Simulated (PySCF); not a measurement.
# Ways to converge the SCF of TlI

Aim: find out which solver settings change the answer for TlI.

The runs use PySCF 2.14.0; each script names its method and basis.

4 further runs of the same task are left out: 3 for a known fault of the program, 1 that didn't finish.

### Step 1. The system as given

TlI: 2 atoms, charge 0, spin multiplicity 1.

Bond lengths: Tl1–I2 2.603 Å.

### Step 2. The run that the others are compared with

Input file input.py:

```python
from pyscf import gto, scf, mp

mol = gto.M(
    atom='Tl 0 0 0; I 0 0 2.603',
    basis='crenbl',
    ecp={'Tl': 'crenbl', 'I': 'crenbl'},
    charge=0,
    spin=0,
    verbose=4,
)
mf = scf.UHF(mol)
mf.kernel()
mp.MP2(mf).kernel()
mf.dip_moment()
print('orbital energies (hartree):', [e[max(0, n-3):n+3].round(4) for e, n in zip(mf.mo_energy, mol.nelec)])
```

Run with:

```console
OMP_NUM_THREADS=1 python input.py
```

Its log is not repeated here.

In short: E(SCF) = -159.589588 Eh, 11 cycles, E(MP2) − E(SCF) = -0.42279 Eh, μ = 3.27 D (of the SCF density).

The bond length is a typed value, not an optimised one.

### Step 3. Level shift 0.1 hartree

Variant 1 changes level shift: none → 0.1 hartree.

input.py: that of step 2 with these lines changed.

```diff
@@ -11,2 +11,3 @@
 mf = scf.UHF(mol)
+mf.level_shift = 0.1
 mf.kernel()
```

Run with:

```console
OMP_NUM_THREADS=1 python input.py
```

Log:

```text
PySCF version 2.14.0

[INPUT] verbose = 4
[INPUT] num. atoms = 2
[INPUT] num. electrons = 30
[INPUT] charge = 0
[INPUT] spin (= nelec alpha-beta = 2S) = 0
[INPUT] symmetry False subgroup None
[INPUT] Mole.unit = angstrom
[INPUT] Symbol           X                Y                Z      unit          X                Y                Z       unit  Magmom
[INPUT]  1 Tl     0.000000000000   0.000000000000   0.000000000000 AA    0.000000000000   0.000000000000   0.000000000000 Bohr   0.0
[INPUT]  2 I      0.000000000000   0.000000000000   2.603000000000 AA    0.000000000000   0.000000000000   4.918957102243 Bohr   0.0

nuclear repulsion = 44.9282226712716
number of shells = 20
number of NR pGTOs = 64
number of NR cGTOs = 64
basis = crenbl
ecp = {'Tl': 'crenbl', 'I': 'crenbl'}

******** <class 'pyscf.scf.uhf.UHF'> ********
method = UHF
initial guess = minao
damping factor = 0
level_shift factor = 0.1
DIIS = <class 'pyscf.scf.diis.CDIIS'>
diis_start_cycle = 1
diis_space = 8
diis_damp = 0
SCF conv_tol = 1e-09
SCF conv_tol_grad = None
SCF max_cycles = 50
direct_scf = True
direct_scf_tol = 1e-13
number electrons alpha = 15  beta = 15
Set gradient conv threshold to 3.16228e-05
init E= -146.686050616748
[... the frontier-level lines of each cycle are left out ...]
cycle= 1 E= -159.018810760449  delta_E= -12.3  |g|= 1.32  |ddm|= 14.2
cycle= 2 E= -159.536475723205  delta_E= -0.518  |g|= 0.477  |ddm|= 8.75
cycle= 3 E= -159.588536469954  delta_E= -0.0521  |g|= 0.0378  |ddm|= 1.72
cycle= 4 E= -159.589445263942  delta_E= -0.000909  |g|= 0.0075  |ddm|= 0.307
cycle= 5 E= -159.58955545778  delta_E= -0.00011  |g|= 0.00324  |ddm|= 0.0427
cycle= 6 E= -159.589583803674  delta_E= -2.83e-05  |g|= 0.00105  |ddm|= 0.0252
cycle= 7 E= -159.589587075039  delta_E= -3.27e-06  |g|= 0.00042  |ddm|= 0.00722
cycle= 8 E= -159.589587754417  delta_E= -6.79e-07  |g|= 0.000142  |ddm|= 0.00316
cycle= 9 E= -159.589587832237  delta_E= -7.78e-08  |g|= 4.54e-05  |ddm|= 0.000975
cycle= 10 E= -159.589587839359  delta_E= -7.12e-09  |g|= 1.75e-05  |ddm|= 0.000278
cycle= 11 E= -159.589587840609  delta_E= -1.25e-09  |g|= 7.13e-06  |ddm|= 9.89e-05
cycle= 12 E= -159.589587840855  delta_E= -2.46e-10  |g|= 2.4e-06  |ddm|= 4.93e-05
Extra cycle  E= -159.589587840875  delta_E= -2.01e-11  |g|= 1.52e-06  |ddm|= 9.62e-06
converged SCF energy = -159.589587840875  <S^2> = 1.5733725e-10  2S+1 = 1

******** <class 'pyscf.mp.ump2.UMP2'> ********
nocc = (np.int64(15), np.int64(15)), nmo = (64, 64)
E(UMP2) = -160.012382045824  E_corr = -0.422794204949223
E(SCS-UMP2) = -159.985661618696  E_corr = -0.396073777821291
E_corr(same-spin) = -0.128399155520511
E_corr(oppo-spin) = -0.294395049428712
Dipole moment(X, Y, Z, Debye): -0.00000, -0.00000, -3.27362
orbital energies (hartree): [array([-0.3602, -0.3602, -0.3177,  0.0234,  0.0234,  0.0922]), array([-0.3602, -0.3602, -0.3177,  0.0234,  0.0234,  0.0922])]
```

It took 0.93 s on 1 thread of Intel Xeon 6975P-C, shared host.

Outcome: E(SCF) = -159.589588 Eh (no change), 12 cycles, E(MP2) − E(SCF) = -0.42279 Eh, μ = 3.27 D (of the SCF density).

### Step 4. Point-group symmetry on

Variant 2 changes point-group symmetry: off → on.

input.py: that of step 2 with these lines changed.

```diff
@@ -8,2 +8,3 @@
     spin=0,
+    symmetry=True,
     verbose=4,
```

Run with:

```console
OMP_NUM_THREADS=1 python input.py
```

Log, shortened:

```text
[lines on the frontier levels of each cycle are left out]
[... 7 set-up lines left out, the same as in an earlier log ...]
[INPUT] symmetry True subgroup None
[... 6 set-up lines left out, the same as in an earlier log ...]
point group symmetry = Coov
symmetry origin: [0.         0.         1.94555766]
symmetry axis x: [1. 0. 0.]
symmetry axis y: [0. 1. 0.]
symmetry axis z: [0. 0. 1.]
num. orbitals of irrep A1 = 20
num. orbitals of irrep E1x = 14
num. orbitals of irrep E1y = 14
num. orbitals of irrep E2x = 8
num. orbitals of irrep E2y = 8
[... 6 set-up lines left out, the same as in an earlier log ...]
******** <class 'pyscf.scf.uhf_symm.SymAdaptedUHF'> ********
method = SymAdaptedUHF
[... 2 set-up lines left out, the same as in an earlier log ...]
level_shift factor = 0
[... 10 set-up lines left out, the same as in an earlier log ...]
Freeze 0 electrons in irreps []
    30 free electrons in irreps A1 E1x E1y E2x E2y
[... 1 set-up line left out, the same as in an earlier log ...]
init E= -146.686050616748
cycle= 1 E= -158.939307260788  delta_E= -12.3  |g|= 1.41  |ddm|= 13.6
cycle= 2 E= -159.475958796956  delta_E= -0.537  |g|= 0.614  |ddm|= 9.96
cycle= 3 E= -159.588717302119  delta_E= -0.113  |g|= 0.026  |ddm|= 2.74
cycle= 4 E= -159.589457440772  delta_E= -0.00074  |g|= 0.0109  |ddm|= 0.187
cycle= 5 E= -159.589566096752  delta_E= -0.000109  |g|= 0.00312  |ddm|= 0.045
cycle= 6 E= -159.589585889575  delta_E= -1.98e-05  |g|= 0.000917  |ddm|= 0.0204
cycle= 7 E= -159.589587565008  delta_E= -1.68e-06  |g|= 0.000301  |ddm|= 0.00563
cycle= 8 E= -159.589587827676  delta_E= -2.63e-07  |g|= 7.28e-05  |ddm|= 0.00221
cycle= 9 E= -159.589587839342  delta_E= -1.17e-08  |g|= 2.27e-05  |ddm|= 0.000485
cycle= 10 E= -159.589587840582  delta_E= -1.24e-09  |g|= 8.5e-06  |ddm|= 0.000146
cycle= 11 E= -159.589587840841  delta_E= -2.59e-10  |g|= 3.32e-06  |ddm|= 7.39e-05
Extra cycle  E= -159.589587840869  delta_E= -2.76e-11  |g|= 2.07e-06  |ddm|= 1.6e-05
converged SCF energy = -159.589587840869  <S^2> = 2.1837998e-10  2S+1 = 1

******** <class 'pyscf.mp.ump2.UMP2'> ********
nocc = (np.int64(15), np.int64(15)), nmo = (64, 64)
E(UMP2) = -160.012382034596  E_corr = -0.422794193727121
E(SCS-UMP2) = -159.985661609399  E_corr = -0.396073768530056
E_corr(same-spin) = -0.128399150702872
E_corr(oppo-spin) = -0.294395043024249
Dipole moment(X, Y, Z, Debye):  0.00000,  0.00000, -3.27362
orbital energies (hartree): [array([-0.3602, -0.3602, -0.3177,  0.0234,  0.0234,  0.0922]), array([-0.3602, -0.3602, -0.3177,  0.0234,  0.0234,  0.0922])]
```

Wall time 0.89 s (1 thread of Intel Xeon 6975P-C, shared host).

Result: E(SCF) = -159.589588 Eh (no change), 11 cycles, E(MP2) − E(SCF) = -0.42279 Eh, μ = 3.27 D (of the SCF density).

### Step 5. Level shift 0.3 hartree

Variant 3 changes level shift: none → 0.3 hartree.

input.py: that of step 2 with these lines changed.

```diff
@@ -11,2 +11,3 @@
 mf = scf.UHF(mol)
+mf.level_shift = 0.3
 mf.kernel()
```

Run with:

```console
OMP_NUM_THREADS=1 python input.py
```

Log:

```text
[... 24 set-up lines left out, the same as in an earlier log ...]
level_shift factor = 0.3
[... 11 set-up lines left out, the same as in an earlier log ...]
init E= -146.686050616748
[... the frontier-level lines of each cycle are left out ...]
cycle= 1 E= -159.138260467752  delta_E= -12.5  |g|= 1.18  |ddm|= 15.1
cycle= 2 E= -159.567959776157  delta_E= -0.43  |g|= 0.315  |ddm|= 6.91
cycle= 3 E= -159.58736062347  delta_E= -0.0194  |g|= 0.0503  |ddm|= 0.668
cycle= 4 E= -159.589003129649  delta_E= -0.00164  |g|= 0.0151  |ddm|= 0.406
cycle= 5 E= -159.589413014257  delta_E= -0.00041  |g|= 0.00762  |ddm|= 0.141
cycle= 6 E= -159.589549093757  delta_E= -0.000136  |g|= 0.00332  |ddm|= 0.0728
cycle= 7 E= -159.58957778382  delta_E= -2.87e-05  |g|= 0.00161  |ddm|= 0.0221
cycle= 8 E= -159.589585505526  delta_E= -7.72e-06  |g|= 0.000772  |ddm|= 0.0109
cycle= 9 E= -159.589587314571  delta_E= -1.81e-06  |g|= 0.000369  |ddm|= 0.00503
cycle= 10 E= -159.589587726434  delta_E= -4.12e-07  |g|= 0.000174  |ddm|= 0.0023
cycle= 11 E= -159.589587817347  delta_E= -9.09e-08  |g|= 7.88e-05  |ddm|= 0.00106
cycle= 12 E= -159.589587835865  delta_E= -1.85e-08  |g|= 3.64e-05  |ddm|= 0.000467
cycle= 13 E= -159.589587839846  delta_E= -3.98e-09  |g|= 1.62e-05  |ddm|= 0.00021
cycle= 14 E= -159.589587840661  delta_E= -8.15e-10  |g|= 7.36e-06  |ddm|= 8.85e-05
Extra cycle  E= -159.589587840833  delta_E= -1.72e-10  |g|= 3.61e-06  |ddm|= 3.98e-05
converged SCF energy = -159.589587840833  <S^2> = 5.1470117e-10  2S+1 = 1

******** <class 'pyscf.mp.ump2.UMP2'> ********
nocc = (np.int64(15), np.int64(15)), nmo = (64, 64)
E(UMP2) = -160.012382201499  E_corr = -0.422794360666439
E(SCS-UMP2) = -159.985661764453  E_corr = -0.396073923620148
E_corr(same-spin) = -0.128399202899514
E_corr(oppo-spin) = -0.294395157766925
Dipole moment(X, Y, Z, Debye):  0.00000,  0.00000, -3.27367
orbital energies (hartree): [array([-0.3602, -0.3602, -0.3177,  0.0234,  0.0234,  0.0922]), array([-0.3602, -0.3602, -0.3177,  0.0234,  0.0234,  0.0922])]
```

Run time: 0.98 s. Hardware: 1 thread of Intel Xeon 6975P-C, shared host.

Outcome: E(SCF) = -159.589588 Eh (no change), 14 cycles, E(MP2) − E(SCF) = -0.42279 Eh, μ = 3.27 D (of the SCF density).

### Step 6. Damping 0.2

Variant 4 changes damping: none → 0.2.

input.py: that of step 2 with these lines changed.

```diff
@@ -11,2 +11,4 @@
 mf = scf.UHF(mol)
+mf.damp = 0.2
+mf.diis_start_cycle = 8
 mf.kernel()
```

Run with:

```console
OMP_NUM_THREADS=1 python input.py
```

Log:

```text
[... 23 set-up lines left out, the same as in an earlier log ...]
damping factor = 0.2
[... 2 set-up lines left out, the same as in an earlier log ...]
diis_start_cycle = 8
[... 9 set-up lines left out, the same as in an earlier log ...]
init E= -146.686050616748
[... the frontier-level lines of each cycle are left out ...]
cycle= 1 E= -158.939307260788  delta_E= -12.3  |g|= 1.41  |ddm|= 13.6
cycle= 2 E= -159.579085317361  delta_E= -0.64  |g|= 0.214  |ddm|= 8.14
cycle= 3 E= -159.588886631544  delta_E= -0.0098  |g|= 0.031  |ddm|= 0.842
cycle= 4 E= -159.589465872703  delta_E= -0.000579  |g|= 0.0103  |ddm|= 0.118
cycle= 5 E= -159.589557100833  delta_E= -9.12e-05  |g|= 0.00382  |ddm|= 0.0597
cycle= 6 E= -159.589579074348  delta_E= -2.2e-05  |g|= 0.00188  |ddm|= 0.0206
cycle= 7 E= -159.589585151544  delta_E= -6.08e-06  |g|= 0.000987  |ddm|= 0.0103
cycle= 8 E= -159.589587260219  delta_E= -2.11e-06  |g|= 0.000436  |ddm|= 0.00617
cycle= 9 E= -159.589587702185  delta_E= -4.42e-07  |g|= 0.000206  |ddm|= 0.00249
cycle= 10 E= -159.589587837927  delta_E= -1.36e-07  |g|= 2.97e-05  |ddm|= 0.00203
cycle= 11 E= -159.589587840693  delta_E= -2.77e-09  |g|= 8.41e-06  |ddm|= 0.000274
cycle= 12 E= -159.589587840826  delta_E= -1.33e-10  |g|= 4e-06  |ddm|= 5.7e-05
Extra cycle  E= -159.589587840864  delta_E= -3.8e-11  |g|= 2.42e-06  |ddm|= 2.49e-05
converged SCF energy = -159.589587840864  <S^2> = 2.5026914e-10  2S+1 = 1

******** <class 'pyscf.mp.ump2.UMP2'> ********
nocc = (np.int64(15), np.int64(15)), nmo = (64, 64)
E(UMP2) = -160.012382024305  E_corr = -0.422794183440727
E(SCS-UMP2) = -159.985661600703  E_corr = -0.396073759839477
E_corr(same-spin) = -0.128399146487764
E_corr(oppo-spin) = -0.294395036952963
Dipole moment(X, Y, Z, Debye): -0.00000,  0.00000, -3.27362
orbital energies (hartree): [array([-0.3602, -0.3602, -0.3177,  0.0234,  0.0234,  0.0922]), array([-0.3602, -0.3602, -0.3177,  0.0234,  0.0234,  0.0922])]
```

It took 0.9 s on 1 thread of Intel Xeon 6975P-C, shared host.

This run: E(SCF) = -159.589588 Eh (no change), 12 cycles, E(MP2) − E(SCF) = -0.42279 Eh, μ = 3.27 D (of the SCF density).

The script also starts DIIS later, which adds to the count of cycles.

### Step 7. Second-order solver on

Variant 5 changes second-order solver: off → on.

input.py: that of step 2 with these lines changed.

```diff
@@ -11,2 +11,3 @@
 mf = scf.UHF(mol)
+mf = mf.newton()
 mf.kernel()
```

Run with:

```console
OMP_NUM_THREADS=1 python input.py
```

Log:

```text
[... 20 set-up lines left out, the same as in an earlier log ...]
******** <class 'pyscf.soscf.newton_ah.SecondOrderUHF'> ********
method = SecondOrderUHF
[... 13 set-up lines left out, the same as in an earlier log ...]
******** <class 'pyscf.scf.uhf.UHF'> Newton solver flags ********
SCF tol = 1e-09
conv_tol_grad = None
max. SCF cycles = 50
[... 2 set-up lines left out, the same as in an earlier log ...]
max_cycle_inner = 12
max_stepsize = 0.05
ah_start_tol = 1e+09
ah_level_shift = 0
ah_conv_tol = 1e-12
ah_lindep = 1e-14
ah_start_cycle = 1
ah_max_cycle = 40
ah_grad_trust_region = 2.5
kf_interval = 4
kf_trust_region = 5
canonicalization = True
Set conv_tol_grad to 3.16228e-05
[... the frontier-level lines of each cycle are left out ...]
Initial guess E= -158.939307260788  |g|= 1.40615
macro= 0  E= -159.574561830984  delta_E= -0.635255  |g|= 0.171827  3 KF 10 JK
macro= 1  E= -159.589575783357  delta_E= -0.015014  |g|= 0.0129034  3 KF 9 JK
macro= 2  E= -159.589587840859  delta_E= -1.20575e-05  |g|= 1.67108e-05  3 KF 10 JK
macro= 3  E= -159.589587840859  delta_E= 1.7053e-13  |g|= 7.12398e-06  1 KF 2 JK
Canonicalize SCF orbitals
macro X = 4  E=-159.589587840859  |g|= 7.12398e-06  total 11 KF 36 JK
converged SCF energy = -159.589587840859  <S^2> = 1.0098233e-10  2S+1 = 1

******** <class 'pyscf.mp.ump2.UMP2'> ********
nocc = (np.int64(15), np.int64(15)), nmo = (64, 64)
E(UMP2) = -160.012382025851  E_corr = -0.422794184992169
E(SCS-UMP2) = -159.985661590661  E_corr = -0.396073749802035
E_corr(same-spin) = -0.128399160217578
E_corr(oppo-spin) = -0.294395024774591
Dipole moment(X, Y, Z, Debye): -0.00000,  0.00000, -3.27355
orbital energies (hartree): [array([-0.3602, -0.3602, -0.3177,  0.0234,  0.0234,  0.0922]), array([-0.3602, -0.3602, -0.3177,  0.0234,  0.0234,  0.0922])]
```

Wall time 1.1 s (1 thread of Intel Xeon 6975P-C, shared host).

Outcome: E(SCF) = -159.589588 Eh (no change), 4 macro-iterations, E(MP2) − E(SCF) = -0.42279 Eh, μ = 3.27 D (of the SCF density).

### Step 8. All runs together

```
                    run  E(SCF) (hartree)  from base (eV)   cycles  gap (eV)  SCF dipole (D)               after the SCF
                   base       -159.589588               0       11      9.28            3.27  MP2 correlation -11.505 eV
level shift 0.1 hartree       -159.589588          0.0000       12      9.28            3.27  MP2 correlation -11.505 eV
point-group symmetry on       -159.589588          0.0000       11      9.28            3.27  MP2 correlation -11.505 eV
level shift 0.3 hartree       -159.589588          0.0000       14      9.28            3.27  MP2 correlation -11.505 eV
            damping 0.2       -159.589588          0.0000       12      9.28            3.27  MP2 correlation -11.505 eV
 second-order solver on       -159.589588          0.0000  4 macro      9.28            3.27  MP2 correlation -11.505 eV
```

Wall time on 1 thread of Intel Xeon 6975P-C, shared host, start-up included: base 0.96 s; level shift 0.1 hartree 0.93 s; point-group symmetry on 0.89 s; level shift 0.3 hartree 0.98 s; damping 0.2 0.9 s; second-order solver on 1.1 s.

Distance from each run's final energy (log10 hartree) by cycle:

```
                    run  cycle 1  cycle 2  cycle 3  cycle 5  cycle 8  cycle 12
                   base     -0.2     -0.9     -3.1     -4.7     -7.9      done
level shift 0.1 hartree     -0.2     -1.3     -3.0     -4.5     -7.1     -10.7
point-group symmetry on     -0.2     -0.9     -3.1     -4.7     -7.9      done
level shift 0.3 hartree     -0.3     -1.7     -2.7     -3.8     -5.6      -8.3
            damping 0.2     -0.2     -2.0     -3.2     -4.5     -6.2     -10.4
 second-order solver on     -1.8     -4.9    < -11     done     done      done
```

In words: No change of the SCF energy comes from level shift 0.1 hartree or point-group symmetry on or level shift 0.3 hartree or damping 0.2 or second-order solver on. The base needs 11 cycles and the run with level shift 0.3 hartree needs 14.
